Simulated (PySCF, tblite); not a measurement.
# C₃H₁₀BSi−: diradical character, part 3 of 4

tblite 0.8.0 and PySCF 2.14.0. Atoms count from 0. Earlier steps stand in the parts before.

### Step 15. Diradical character: HF/def2-SVP, geometry of multiplicity 1

Job settings and geometry (Å):

```
{"job": {"kind": "bs", "xc": "HF", "basis": "def2-SVP", "rks": true, "grid": 1}, "charge": -1, "high_spin_multiplicity": 3}
B     -0.238891    -0.364377     2.328175
Si    -0.031523    -0.068254     0.435939
C     -0.335015     1.724058    -0.221649
C     -1.148620    -1.112016    -0.745708
C      1.739229    -0.453267    -0.206857
H     -0.954360    -0.398996     3.308561
H     -1.370513     2.039623    -0.007248
H      0.334973     2.436792     0.288249
H     -0.168378     1.810587    -1.312024
H     -1.000639    -2.189134    -0.560101
H     -0.937797    -0.911546    -1.813121
H     -2.213942    -0.891525    -0.560754
H      2.480386     0.164626     0.327232
H      1.994120    -1.508779    -0.013904
H      1.842144    -0.261913    -1.290716
```

With the program's defaults for keys left out, this is: HF/def2-SVP high-spin, broken-symmetry and restricted single points, gas phase.

The program printed:

```text
high-spin state, multiplicity 3
final grid: 110480 points
cycle   1  E = -432.7070115536  dE =  1.648e-01  |g| = 2.680e-01  |ddm| = 2.580e+00
cycle   2  E = -432.7767515613  dE = -6.974e-02  |g| = 8.628e-02  |ddm| = 5.106e-01
cycle   3  E = -432.7859970274  dE = -9.245e-03  |g| = 3.372e-02  |ddm| = 2.671e-01
cycle   4  E = -432.7875690274  dE = -1.572e-03  |g| = 1.254e-02  |ddm| = 1.017e-01
cycle   5  E = -432.7879314094  dE = -3.624e-04  |g| = 5.374e-03  |ddm| = 6.460e-02
cycle   6  E = -432.7879940220  dE = -6.261e-05  |g| = 2.235e-03  |ddm| = 2.515e-02
cycle   7  E = -432.7880065270  dE = -1.251e-05  |g| = 7.611e-04  |ddm| = 1.135e-02
cycle   8  E = -432.7880079912  dE = -1.464e-06  |g| = 2.686e-04  |ddm| = 3.422e-03
cycle   9  E = -432.7880081691  dE = -1.779e-07  |g| = 9.022e-05  |ddm| = 1.317e-03
cycle  10  E = -432.7880081899  dE = -2.082e-08  |g| = 3.750e-05  |ddm| = 4.845e-04
cycle  11  E = -432.7880081937  dE = -3.736e-09  |g| = 1.225e-05  |ddm| = 2.269e-04
converged SCF energy = -432.7880081937

broken-symmetry state, M_S = 0, start: spins of the second site flipped
final grid: 51856 points
cycle   1  E = -432.7653131125  dE = -4.739e-03  |g| = 2.107e-02  |ddm| = 1.740e-01
cycle   2  E = -432.7658484418  dE = -5.353e-04  |g| = 7.900e-03  |ddm| = 6.209e-02
cycle   3  E = -432.7660069055  dE = -1.585e-04  |g| = 3.251e-03  |ddm| = 3.798e-02
cycle   4  E = -432.7660513051  dE = -4.440e-05  |g| = 1.759e-03  |ddm| = 1.504e-02
cycle   5  E = -432.7660697089  dE = -1.840e-05  |g| = 7.620e-04  |ddm| = 1.144e-02
cycle   6  E = -432.7660732872  dE = -3.578e-06  |g| = 4.375e-04  |ddm| = 4.095e-03
cycle   7  E = -432.7660747672  dE = -1.480e-06  |g| = 2.031e-04  |ddm| = 3.516e-03
cycle   8  E = -432.7660751026  dE = -3.354e-07  |g| = 1.369e-04  |ddm| = 1.792e-03
cycle   9  E = -432.7660752434  dE = -1.408e-07  |g| = 1.257e-04  |ddm| = 7.624e-04
cycle  10  E = -432.7660753640  dE = -1.206e-07  |g| = 1.232e-04  |ddm| = 6.278e-04
cycle  11  E = -432.7660754995  dE = -1.355e-07  |g| = 1.222e-04  |ddm| = 7.005e-04
cycle  12  E = -432.7660758335  dE = -3.340e-07  |g| = 1.206e-04  |ddm| = 1.728e-03
cycle  13  E = -432.7660772073  dE = -1.374e-06  |g| = 1.143e-04  |ddm| = 7.383e-03
cycle  14  E = -432.7660809631  dE = -3.756e-06  |g| = 1.065e-04  |ddm| = 2.321e-02
cycle  15  E = -432.7660814012  dE = -4.381e-07  |g| = 9.964e-05  |ddm| = 3.098e-03
cycle  16  E = -432.7660852786  dE = -3.877e-06  |g| = 1.412e-04  |ddm| = 3.530e-02
cycle  17  E = -432.7660854587  dE = -1.801e-07  |g| = 8.871e-05  |ddm| = 2.078e-03
cycle  18  E = -432.7660871623  dE = -1.704e-06  |g| = 2.333e-04  |ddm| = 3.518e-02
cycle  19  E = -432.7660872012  dE = -3.886e-08  |g| = 1.332e-04  |ddm| = 4.021e-04
cycle  20  E = -432.7660873448  dE = -1.436e-07  |g| = 1.277e-04  |ddm| = 1.077e-02
cycle  21  E = -432.7660873672  dE = -2.244e-08  |g| = 2.165e-05  |ddm| = 1.115e-03
cycle  22  E = -432.7660873696  dE = -2.346e-09  |g| = 8.982e-06  |ddm| = 1.085e-03
converged SCF energy = -432.7660873696

<S^2> high spin = 2.0225, broken symmetry = 0.9979
E(HS) - E(BS) = -4811.06 cm-1
J_noodleman = 4811.06 cm-1
J_unprojected = 2405.53 cm-1
J_yamaguchi = 4695.82 cm-1

restricted closed-shell singlet
final grid: 51856 points
cycle   1  E = -432.7306115846  dE = -6.880e-03  |g| = 3.208e-02  |ddm| = 7.289e-01
cycle   2  E = -432.7312769932  dE = -6.654e-04  |g| = 1.214e-02  |ddm| = 1.895e-01
cycle   3  E = -432.7314258922  dE = -1.489e-04  |g| = 6.315e-03  |ddm| = 8.931e-02
cycle   4  E = -432.7314689977  dE = -4.311e-05  |g| = 1.478e-03  |ddm| = 6.000e-02
cycle   5  E = -432.7314716368  dE = -2.639e-06  |g| = 4.465e-04  |ddm| = 1.419e-02
cycle   6  E = -432.7314718933  dE = -2.566e-07  |g| = 1.176e-04  |ddm| = 5.330e-03
cycle   7  E = -432.7314719127  dE = -1.934e-08  |g| = 3.499e-05  |ddm| = 1.379e-03
cycle   8  E = -432.7314719146  dE = -1.877e-09  |g| = 1.370e-05  |ddm| = 3.738e-04
converged SCF energy = -432.7314719146
```

Run time: 4.9 s. Hardware: 1 thread of Arm Neoverse V1, shared host; peak memory 0.41 GiB.

Key values:

```csv
quantity,value
J (Yamaguchi),4696 cm⁻¹
"low less high spin, projected",27.2 kcal/mol
closed shell less high spin (no spin gap: the broken-symmetry state lies far lower),35.5 kcal/mol
```

### Step 16. Diradical character: r2SCAN/def2-SVP, geometry of multiplicity 1

Settings changed since step 15:

```diff
@@ -1,2 +1,2 @@
-{"job": {"kind": "bs", "xc": "HF", "basis": "def2-SVP", "rks": true, "grid": 1}, "charge": -1, "high_spin_multiplicity": 3}
+{"job": {"kind": "bs", "xc": "r2SCAN", "basis": "def2-SVP", "rks": true, "grid": 2}, "charge": -1, "high_spin_multiplicity": 3}
 B     -0.238891    -0.364377     2.328175
```

With the program's defaults for keys left out, this is: r2SCAN/def2-SVP high-spin, broken-symmetry and restricted single points, gas phase.

The program printed:

```text
high-spin state, multiplicity 3
final grid: 110480 points
cycle   1  E = -434.3081107866  dE = -1.872e-02  |g| = 7.109e-02  |ddm| = 3.896e-01
cycle   2  E = -434.3051253689  dE =  2.985e-03  |g| = 1.006e-01  |ddm| = 2.531e-01
cycle   3  E = -434.3111357681  dE = -6.010e-03  |g| = 5.943e-03  |ddm| = 1.455e-01
cycle   4  E = -434.3111595065  dE = -2.374e-05  |g| = 2.484e-03  |ddm| = 1.583e-02
cycle   5  E = -434.3111645185  dE = -5.012e-06  |g| = 2.729e-04  |ddm| = 5.482e-03
cycle   6  E = -434.3111645750  dE = -5.649e-08  |g| = 2.299e-04  |ddm| = 8.851e-04
cycle   7  E = -434.3111646067  dE = -3.167e-08  |g| = 6.451e-05  |ddm| = 3.509e-04
cycle   8  E = -434.3111646096  dE = -2.956e-09  |g| = 1.645e-05  |ddm| = 1.237e-04
converged SCF energy = -434.3111646096

broken-symmetry state, M_S = 0, start: spins of the second site flipped
final grid: 110480 points
cycle   1  E = -434.3004078749  dE = -3.837e-03  |g| = 1.019e-02  |ddm| = 1.982e-01
cycle   2  E = -434.3004366751  dE = -2.880e-05  |g| = 9.655e-03  |ddm| = 5.402e-02
cycle   3  E = -434.3005156755  dE = -7.900e-05  |g| = 2.720e-03  |ddm| = 2.979e-02
cycle   4  E = -434.3005202807  dE = -4.605e-06  |g| = 1.420e-03  |ddm| = 5.795e-03
cycle   5  E = -434.3005215749  dE = -1.294e-06  |g| = 2.401e-04  |ddm| = 2.282e-03
cycle   6  E = -434.3005216577  dE = -8.278e-08  |g| = 1.094e-04  |ddm| = 8.203e-04
cycle   7  E = -434.3005217226  dE = -6.493e-08  |g| = 8.325e-05  |ddm| = 7.201e-04
cycle   8  E = -434.3005217639  dE = -4.124e-08  |g| = 7.821e-05  |ddm| = 4.688e-04
cycle   9  E = -434.3005218020  dE = -3.817e-08  |g| = 7.730e-05  |ddm| = 4.364e-04
cycle  10  E = -434.3005218554  dE = -5.338e-08  |g| = 7.727e-05  |ddm| = 6.111e-04
cycle  11  E = -434.3005218855  dE = -3.015e-08  |g| = 7.727e-05  |ddm| = 3.450e-04
cycle  12  E = -434.3005219342  dE = -4.866e-08  |g| = 7.727e-05  |ddm| = 5.570e-04
cycle  13  E = -434.3005219874  dE = -5.318e-08  |g| = 7.726e-05  |ddm| = 6.087e-04
cycle  14  E = -434.3005220067  dE = -1.934e-08  |g| = 7.726e-05  |ddm| = 2.214e-04
cycle  15  E = -434.3005223276  dE = -3.208e-07  |g| = 7.719e-05  |ddm| = 3.675e-03
cycle  16  E = -434.3005247389  dE = -2.411e-06  |g| = 8.889e-05  |ddm| = 2.830e-02
cycle  17  E = -434.3005232705  dE =  1.468e-06  |g| = 7.648e-05  |ddm| = 1.743e-02
cycle  18  E = -434.3005271538  dE = -3.883e-06  |g| = 1.857e-04  |ddm| = 4.881e-02
cycle  19  E = -434.3005275487  dE = -3.949e-07  |g| = 7.658e-05  |ddm| = 4.979e-03
cycle  20  E = -434.3005333915  dE = -5.843e-06  |g| = 1.361e-03  |ddm| = 1.127e-01
cycle  21  E = -434.3005324370  dE =  9.545e-07  |g| = 5.726e-04  |ddm| = 4.110e-02
cycle  22  E = -434.3005311540  dE =  1.283e-06  |g| = 4.629e-04  |ddm| = 1.966e-02
cycle  23  E = -434.3005297625  dE =  1.391e-06  |g| = 1.759e-04  |ddm| = 2.151e-02
cycle  24  E = -434.3005346871  dE = -4.925e-06  |g| = 9.145e-04  |ddm| = 8.475e-02
cycle  25  E = -434.3005332702  dE =  1.417e-06  |g| = 2.613e-03  |ddm| = 7.471e-02
cycle  26  E = -434.3005277638  dE =  5.506e-06  |g| = 1.499e-04  |ddm| = 1.864e-01
cycle  27  E = -434.3005272831  dE =  4.806e-07  |g| = 9.930e-05  |ddm| = 6.760e-03
cycle  28  E = -434.3005266056  dE =  6.776e-07  |g| = 9.345e-05  |ddm| = 9.081e-03
cycle  29  E = -434.3005276514  dE = -1.046e-06  |g| = 1.842e-04  |ddm| = 1.448e-02
cycle  30  E = -434.3005293741  dE = -1.723e-06  |g| = 1.611e-04  |ddm| = 2.348e-02
cycle  31  E = -434.3005328508  dE = -3.477e-06  |g| = 6.335e-05  |ddm| = 4.724e-02
cycle  32  E = -434.3005348031  dE = -1.952e-06  |g| = 2.448e-04  |ddm| = 3.080e-02
cycle  33  E = -434.3005341609  dE =  6.422e-07  |g| = 1.587e-04  |ddm| = 1.078e-02
cycle  34  E = -434.3005332519  dE =  9.090e-07  |g| = 1.080e-04  |ddm| = 1.402e-02
cycle  35  E = -434.3005343163  dE = -1.064e-06  |g| = 1.346e-04  |ddm| = 1.638e-02
SCF not converged, last energy = -434.3005343163
restart with level shift 0.3
final grid: 110480 points
cycle   1  E = -434.3000672591  dE = -3.497e-03  |g| = 1.791e-02  |ddm| = 1.169e-01
cycle   2  E = -434.3004258686  dE = -3.586e-04  |g| = 6.224e-03  |ddm| = 4.994e-02
cycle   3  E = -434.3004933472  dE = -6.748e-05  |g| = 2.928e-03  |ddm| = 2.577e-02
cycle   4  E = -434.3005115429  dE = -1.820e-05  |g| = 1.521e-03  |ddm| = 1.329e-02
cycle   5  E = -434.3005179464  dE = -6.404e-06  |g| = 8.951e-04  |ddm| = 8.265e-03
cycle   6  E = -434.3005201641  dE = -2.218e-06  |g| = 4.790e-04  |ddm| = 4.968e-03
cycle   7  E = -434.3005209499  dE = -7.857e-07  |g| = 2.923e-04  |ddm| = 3.044e-03
cycle   8  E = -434.3005212451  dE = -2.953e-07  |g| = 1.861e-04  |ddm| = 1.854e-03
cycle   9  E = -434.3005213697  dE = -1.246e-07  |g| = 1.291e-04  |ddm| = 1.150e-03
cycle  10  E = -434.3005214323  dE = -6.255e-08  |g| = 9.193e-05  |ddm| = 7.197e-04
...
cycle  24  E = -434.3005217454  dE = -2.140e-08  |g| = 5.225e-05  |ddm| = 2.425e-04
cycle  25  E = -434.3005217668  dE = -2.138e-08  |g| = 5.248e-05  |ddm| = 2.424e-04
cycle  26  E = -434.3005217847  dE = -1.792e-08  |g| = 5.022e-05  |ddm| = 2.079e-04
cycle  27  E = -434.3005218002  dE = -1.542e-08  |g| = 4.972e-05  |ddm| = 1.848e-04
cycle  28  E = -434.3005218153  dE = -1.514e-08  |g| = 4.979e-05  |ddm| = 1.798e-04
cycle  29  E = -434.3005218355  dE = -2.022e-08  |g| = 5.060e-05  |ddm| = 2.287e-04
cycle  30  E = -434.3005218553  dE = -1.976e-08  |g| = 5.085e-05  |ddm| = 2.235e-04
cycle  31  E = -434.3005218748  dE = -1.951e-08  |g| = 5.077e-05  |ddm| = 2.217e-04
cycle  32  E = -434.3005218943  dE = -1.954e-08  |g| = 5.078e-05  |ddm| = 2.227e-04
cycle  33  E = -434.3005219036  dE = -9.292e-09  |g| = 5.240e-05  |ddm| = 1.370e-04
level shift removed, Fock matrix diagonalised once more
converged SCF energy = -434.3005219036

<S^2> high spin = 2.0139, broken symmetry = 1.0061
E(HS) - E(BS) = -2335.80 cm-1
J_noodleman = 2335.80 cm-1
J_unprojected = 1167.90 cm-1
J_yamaguchi = 2317.77 cm-1

restricted closed-shell singlet
final grid: 110480 points
cycle   1  E = -434.2324799009  dE =  2.662e-02  |g| = 1.940e-01  |ddm| = 2.567e+00
cycle   2  E = -434.2308159834  dE =  1.664e-03  |g| = 2.895e-01  |ddm| = 2.699e+00
cycle   3  E = -434.2634418009  dE = -3.263e-02  |g| = 6.794e-02  |ddm| = 7.464e-01
cycle   4  E = -434.2647910583  dE = -1.349e-03  |g| = 4.542e-02  |ddm| = 3.554e-01
cycle   5  E = -434.2654417186  dE = -6.507e-04  |g| = 1.177e-02  |ddm| = 9.209e-02
cycle   6  E = -434.2654874959  dE = -4.578e-05  |g| = 3.055e-03  |ddm| = 3.802e-02
cycle   7  E = -434.2654877661  dE = -2.702e-07  |g| = 2.057e-03  |ddm| = 3.819e-02
cycle   8  E = -434.2654902507  dE = -2.485e-06  |g| = 1.068e-03  |ddm| = 3.579e-02
cycle   9  E = -434.2654909503  dE = -6.995e-07  |g| = 1.988e-04  |ddm| = 9.731e-03
cycle  10  E = -434.2654909692  dE = -1.887e-08  |g| = 4.444e-05  |ddm| = 1.205e-03
cycle  11  E = -434.2654909698  dE = -6.263e-10  |g| = 1.432e-05  |ddm| = 1.135e-04
converged SCF energy = -434.2654909698
```

Wall time 2.7 min (1 thread of Arm Neoverse V1, shared host); peak memory 0.52 GiB.

Key values:

| quantity | value |
| --- | --- |
| J (Yamaguchi) | 2318 cm⁻¹ |
| low less high spin, projected | 13.3 kcal/mol |
| closed shell less high spin (no spin gap: the broken-symmetry state lies far lower) | 28.7 kcal/mol |

### Step 17. Diradical character: BHandHLYP/def2-SVP, geometry of multiplicity 1

Settings changed since step 16:

```diff
@@ -1,2 +1,2 @@
-{"job": {"kind": "bs", "xc": "r2SCAN", "basis": "def2-SVP", "rks": true, "grid": 2}, "charge": -1, "high_spin_multiplicity": 3}
+{"job": {"kind": "bs", "xc": "BHandHLYP", "basis": "def2-SVP", "rks": true, "grid": 1}, "charge": -1, "high_spin_multiplicity": 3}
 B     -0.238891    -0.364377     2.328175
```

Level: BHandHLYP/def2-SVP high-spin, broken-symmetry and restricted single points, gas phase.

The program printed:

```text
high-spin state, multiplicity 3
final grid: 51856 points
cycle   1  E = -434.3241993301  dE = -8.649e-03  |g| = 4.339e-02  |ddm| = 2.846e-01
cycle   2  E = -434.3247571707  dE = -5.578e-04  |g| = 3.611e-02  |ddm| = 1.275e-01
cycle   3  E = -434.3254871915  dE = -7.300e-04  |g| = 3.576e-03  |ddm| = 4.352e-02
cycle   4  E = -434.3255058402  dE = -1.865e-05  |g| = 1.698e-03  |ddm| = 1.521e-02
cycle   5  E = -434.3255094322  dE = -3.592e-06  |g| = 4.544e-04  |ddm| = 6.499e-03
cycle   6  E = -434.3255098218  dE = -3.896e-07  |g| = 1.102e-04  |ddm| = 2.056e-03
cycle   7  E = -434.3255098372  dE = -1.542e-08  |g| = 5.690e-05  |ddm| = 3.145e-04
cycle   8  E = -434.3255098406  dE = -3.375e-09  |g| = 1.572e-05  |ddm| = 1.598e-04
converged SCF energy = -434.3255098406

broken-symmetry state, M_S = 0, start: spins of the second site flipped
final grid: 51856 points
cycle   1  E = -434.3147103849  dE = -2.450e-03  |g| = 1.063e-02  |ddm| = 1.276e-01
cycle   2  E = -434.3148374335  dE = -1.270e-04  |g| = 3.735e-03  |ddm| = 3.418e-02
cycle   3  E = -434.3148529205  dE = -1.549e-05  |g| = 2.258e-03  |ddm| = 1.527e-02
cycle   4  E = -434.3148582399  dE = -5.319e-06  |g| = 5.590e-04  |ddm| = 5.692e-03
cycle   5  E = -434.3148587569  dE = -5.170e-07  |g| = 2.792e-04  |ddm| = 1.898e-03
cycle   6  E = -434.3148589554  dE = -1.984e-07  |g| = 7.406e-05  |ddm| = 1.546e-03
cycle   7  E = -434.3148589914  dE = -3.605e-08  |g| = 5.910e-05  |ddm| = 4.004e-04
cycle   8  E = -434.3148590307  dE = -3.927e-08  |g| = 5.476e-05  |ddm| = 4.710e-04
cycle   9  E = -434.3148590598  dE = -2.907e-08  |g| = 5.468e-05  |ddm| = 3.428e-04
cycle  10  E = -434.3148590737  dE = -1.393e-08  |g| = 5.470e-05  |ddm| = 1.628e-04
cycle  11  E = -434.3148590578  dE =  1.592e-08  |g| = 5.455e-05  |ddm| = 1.855e-04
cycle  12  E = -434.3148588623  dE =  1.955e-07  |g| = 5.255e-05  |ddm| = 2.332e-03
cycle  13  E = -434.3148580657  dE =  7.966e-07  |g| = 4.289e-05  |ddm| = 1.099e-02
cycle  14  E = -434.3148573402  dE =  7.255e-07  |g| = 3.621e-05  |ddm| = 1.429e-02
cycle  15  E = -434.3148572229  dE =  1.173e-07  |g| = 2.936e-05  |ddm| = 3.300e-03
cycle  16  E = -434.3148569677  dE =  2.552e-07  |g| = 1.545e-05  |ddm| = 1.091e-02
cycle  17  E = -434.3148569101  dE =  5.754e-08  |g| = 1.241e-05  |ddm| = 7.703e-03
cycle  18  E = -434.3148569102  dE = -1.073e-10  |g| = 5.689e-06  |ddm| = 7.376e-05
converged SCF energy = -434.3148569102

<S^2> high spin = 2.0082, broken symmetry = 1.0042
E(HS) - E(BS) = -2338.05 cm-1
J_noodleman = 2338.05 cm-1
J_unprojected = 1169.02 cm-1
J_yamaguchi = 2328.77 cm-1

restricted closed-shell singlet
final grid: 51856 points
cycle   1  E = -434.2899332941  dE = -4.643e-03  |g| = 4.491e-02  |ddm| = 8.331e-01
cycle   2  E = -434.2903899029  dE = -4.566e-04  |g| = 2.923e-02  |ddm| = 1.757e-01
cycle   3  E = -434.2907195485  dE = -3.296e-04  |g| = 5.698e-03  |ddm| = 8.409e-02
cycle   4  E = -434.2907319213  dE = -1.237e-05  |g| = 1.819e-03  |ddm| = 1.990e-02
cycle   5  E = -434.2907336483  dE = -1.727e-06  |g| = 4.330e-04  |ddm| = 9.527e-03
cycle   6  E = -434.2907337935  dE = -1.452e-07  |g| = 9.565e-05  |ddm| = 3.027e-03
cycle   7  E = -434.2907338284  dE = -3.497e-08  |g| = 7.382e-05  |ddm| = 8.243e-04
cycle   8  E = -434.2907338607  dE = -3.226e-08  |g| = 6.628e-05  |ddm| = 6.921e-04
cycle   9  E = -434.2907338994  dE = -3.869e-08  |g| = 5.961e-05  |ddm| = 8.788e-04
cycle  10  E = -434.2907339956  dE = -9.623e-08  |g| = 4.184e-05  |ddm| = 2.739e-03
cycle  11  E = -434.2907340762  dE = -8.060e-08  |g| = 8.547e-06  |ddm| = 5.065e-03
cycle  12  E = -434.2907340774  dE = -1.204e-09  |g| = 3.345e-06  |ddm| = 6.008e-04
converged SCF energy = -434.2907340774
```

Run time: 17 s. Hardware: 1 thread of Arm Neoverse V1, shared host; peak memory 0.54 GiB.

In short:

```
                                                                           quantity          value
                                                                      J (Yamaguchi)      2329 cm⁻¹
                                                      low less high spin, projected  13.4 kcal/mol
closed shell less high spin (no spin gap: the broken-symmetry state lies far lower)  21.8 kcal/mol
```

### Step 18. Diradical character: HF/pcseg-1 in acetonitrile, geometry of multiplicity 1

Settings changed since step 17:

```diff
@@ -1,2 +1,2 @@
-{"job": {"kind": "bs", "xc": "BHandHLYP", "basis": "def2-SVP", "rks": true, "grid": 1}, "charge": -1, "high_spin_multiplicity": 3}
+{"job": {"kind": "bs", "xc": "HF", "basis": "pcseg-1", "rks": true, "grid": 1, "x2c": false, "solvent": "acetonitrile"}, "charge": -1, "high_spin_multiplicity": 3}
 B     -0.238891    -0.364377     2.328175
```

With the program's defaults for keys left out, this is: HF/pcseg-1 high-spin, broken-symmetry and restricted single points, IEF-PCM acetonitrile.

The program printed:

```text
high-spin state, multiplicity 3
final grid: 51856 points
cycle   1  E = -432.9313413405  dE =  1.105e-01  |g| = 2.467e-01  |ddm| = 2.507e+00
cycle   2  E = -432.9932821668  dE = -6.194e-02  |g| = 7.763e-02  |ddm| = 4.659e-01
cycle   3  E = -433.0023524493  dE = -9.070e-03  |g| = 2.602e-02  |ddm| = 2.522e-01
cycle   4  E = -433.0034123042  dE = -1.060e-03  |g| = 1.183e-02  |ddm| = 8.286e-02
cycle   5  E = -433.0037725900  dE = -3.603e-04  |g| = 4.469e-03  |ddm| = 7.000e-02
cycle   6  E = -433.0038172354  dE = -4.465e-05  |g| = 1.944e-03  |ddm| = 2.311e-02
cycle   7  E = -433.0038262234  dE = -8.988e-06  |g| = 6.356e-04  |ddm| = 1.103e-02
cycle   8  E = -433.0038273027  dE = -1.079e-06  |g| = 1.762e-04  |ddm| = 3.757e-03
cycle   9  E = -433.0038273834  dE = -8.068e-08  |g| = 6.907e-05  |ddm| = 1.211e-03
cycle  10  E = -433.0038273949  dE = -1.149e-08  |g| = 3.246e-05  |ddm| = 4.489e-04
cycle  11  E = -433.0038273975  dE = -2.622e-09  |g| = 1.098e-05  |ddm| = 2.426e-04
converged SCF energy = -433.0038273975

broken-symmetry state, M_S = 0, start: spins of the second site flipped
final grid: 51856 points
cycle   1  E = -432.9813868727  dE = -3.608e-03  |g| = 1.790e-02  |ddm| = 2.028e-01
cycle   2  E = -432.9818487037  dE = -4.618e-04  |g| = 7.468e-03  |ddm| = 6.149e-02
cycle   3  E = -432.9820445868  dE = -1.959e-04  |g| = 3.971e-03  |ddm| = 3.664e-02
cycle   4  E = -432.9821364092  dE = -9.182e-05  |g| = 2.286e-03  |ddm| = 2.103e-02
cycle   5  E = -432.9821799647  dE = -4.356e-05  |g| = 1.219e-03  |ddm| = 1.671e-02
cycle   6  E = -432.9821937662  dE = -1.380e-05  |g| = 6.472e-04  |ddm| = 9.886e-03
cycle   7  E = -432.9821977806  dE = -4.014e-06  |g| = 2.798e-04  |ddm| = 6.614e-03
cycle   8  E = -432.9821984337  dE = -6.531e-07  |g| = 8.638e-05  |ddm| = 3.452e-03
cycle   9  E = -432.9821984744  dE = -4.068e-08  |g| = 3.187e-05  |ddm| = 6.814e-04
cycle  10  E = -432.9821984789  dE = -4.523e-09  |g| = 2.234e-05  |ddm| = 2.144e-04
converged SCF energy = -432.9821984789

<S^2> high spin = 2.0199, broken symmetry = 0.9851
E(HS) - E(BS) = -4747.00 cm-1
J_noodleman = 4747.00 cm-1
J_unprojected = 2373.50 cm-1
J_yamaguchi = 4587.59 cm-1

restricted closed-shell singlet
final grid: 51856 points
cycle   1  E = -432.9571652036  dE = -5.387e-03  |g| = 2.938e-02  |ddm| = 6.533e-01
cycle   2  E = -432.9578083206  dE = -6.431e-04  |g| = 1.170e-02  |ddm| = 1.659e-01
cycle   3  E = -432.9579671622  dE = -1.588e-04  |g| = 5.492e-03  |ddm| = 9.107e-02
cycle   4  E = -432.9580011297  dE = -3.397e-05  |g| = 1.144e-03  |ddm| = 4.906e-02
cycle   5  E = -432.9580024637  dE = -1.334e-06  |g| = 3.838e-04  |ddm| = 9.641e-03
cycle   6  E = -432.9580026630  dE = -1.994e-07  |g| = 1.446e-04  |ddm| = 4.447e-03
cycle   7  E = -432.9580027341  dE = -7.100e-08  |g| = 1.077e-04  |ddm| = 1.431e-03
cycle   8  E = -432.9580027856  dE = -5.158e-08  |g| = 1.009e-04  |ddm| = 6.207e-04
cycle   9  E = -432.9580028574  dE = -7.175e-08  |g| = 9.418e-05  |ddm| = 8.436e-04
cycle  10  E = -432.9580031026  dE = -2.453e-07  |g| = 6.779e-05  |ddm| = 3.481e-03
cycle  11  E = -432.9580033374  dE = -2.347e-07  |g| = 1.397e-05  |ddm| = 7.079e-03
cycle  12  E = -432.9580033420  dE = -4.614e-09  |g| = 4.186e-06  |ddm| = 1.017e-03
converged SCF energy = -432.9580033420
```

Wall time 8.8 s (1 thread of Arm Neoverse V1, shared host); peak memory 0.61 GiB.

From this job:

```
                                                                           quantity          value
                                                                      J (Yamaguchi)      4588 cm⁻¹
                                                      low less high spin, projected  26.5 kcal/mol
closed shell less high spin (no spin gap: the broken-symmetry state lies far lower)  28.8 kcal/mol
```

(Continued in part 4 of 4.)
